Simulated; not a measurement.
**CrAuS2 (R-3m): equation of state**

The task here is to estimate one member of a computed series from the others.

Program: an electronic-structure code. Level of theory: DFT PBE, scalar-relativistic, plane waves, PAW. These are calculated values, not measurements.

Spin polarisation is switched off on purpose; where the compound carries moments, volume, stiffness and gap are then not the real material's.

### The starting structure

It takes space group R-3m (No. 166, trigonal). The conventional cell has a = 3.203 Å, b = 3.203 Å, c = 22.559 Å, α = 90.00°, β = 90.00°, γ = 120.00°. Cr (site symmetry -3m) is surrounded by 6 S at 2.31 Å. S (site symmetry 3m) is surrounded by 3 Cr at 2.31 Å and 1 Au at 2.37 Å. Au (site symmetry -3m) is surrounded by 2 S at 2.37 Å.

As a file:

```cif
data_structure
_symmetry_space_group_name_H-M 'R-3m:H'
_symmetry_Int_Tables_number 166
_cell_length_a 3.2028
_cell_length_b 3.2028
_cell_length_c 22.5593
_cell_angle_alpha 90.000
_cell_angle_beta 90.000
_cell_angle_gamma 120.000
_cell_volume 200.41
loop_
_atom_site_label
_atom_site_type_symbol
_atom_site_symmetry_multiplicity
_atom_site_Wyckoff_symbol
_atom_site_fract_x
_atom_site_fract_y
_atom_site_fract_z
_atom_site_occupancy
Cr1 Cr 3 b 0.66667 0.33333 0.83333 1
S1 S 6 c 0.00000 0.00000 0.89496 1
Au1 Au 3 a 0.00000 0.00000 0.00000 1
```

This cell comes from an earlier session at PBE: 16.701 Å³/atom at 0.00 GPa, on a 12×12×12 mesh.

Volume factors to run: 0.980, 1.020, 0.960, 1.040.

Set-up of the first run:

File input.yaml:

```yaml
crystal:
  lattice:
    - [1.5906441973, 0.9183588555, 7.4693007107]
    - [-1.5906441973, 0.9183588555, 7.4693007107]
    - [0.0, -1.836717711, 7.4693007107]
  atoms:
    - { symbol: Cr, position: [0.5, 0.5, 0.5] }
    - { symbol: S, position: [0.8949575162, 0.8949575162, 0.8949575162] }
    - { symbol: S, position: [0.1050424838, 0.1050424838, 0.1050424838] }
    - { symbol: Au, position: [0.0, 0.0, 0.0] }
basis:
  ecutwfc: 420
  ecutrho_ratio: 4
kpoints:
  mp_grid: { grid: [12, 12, 12] }
hamiltonian:
  xc: pbe
scf:
  occupations: { method: gaussian, width: 0.05 }
output:
  forces: true
  stress: true
  eigenvalues: true
relax:
  f_tol: 0.01
  max_steps: 40
  cell: { stress_tol: 0.1, fix: [volume] }
```

Command:

```bash
> dft run input.yaml --threads 2 --pin off --max-ram 5120MiB --backend cpu --events-out ev --progress --plain --runs-dir out
```

Steps of the session up to this table: At 0.980 of the relaxed volume; Scaling the volume by 1.020; Scaling the volume by 0.960; Scaling the volume by 1.040.

One table of the session follows, with a row left open; its other results are not shown here.

It belongs to the step «The fit». 

| volume (Å³/atom) | energy (meV/atom) | pressure (GPa) |
| --- | --- | --- |
| 16.033 | 7.55 | 3.80 |
| 16.367 | 1.77 | 1.81 |
| 16.701 | 0.00 | 0.00 |
| 17.035 | ? | ? |
| 17.369 | 6.82 | -3.04 |

**Question.** Estimate the row for volume (Å³/atom) = 17.035.

Worked estimate for «energy (meV/atom)». A straight line through the neighbours (16.701, 0.00) and (17.369, 6.82) gives 0.00 + (6.82 − 0.00) × (17.035 − 16.701) / (17.369 − 16.701) = 3.41; a parabola fitted to 3 rows on both sides gives 1.68.

**Answer.** energy (meV/atom): 1.82; pressure (GPa): -1.61. In «energy (meV/atom)» the line misses by +1.59 and the parabola by -0.14.

Run times: 5 of the runs behind this (inputs of 4 atoms) needed 28 to 46 s of wall time each (median 29 s), on 2 threads of Arm Neoverse V2. The hosts were shared, so the times are rough. The program was a development build.
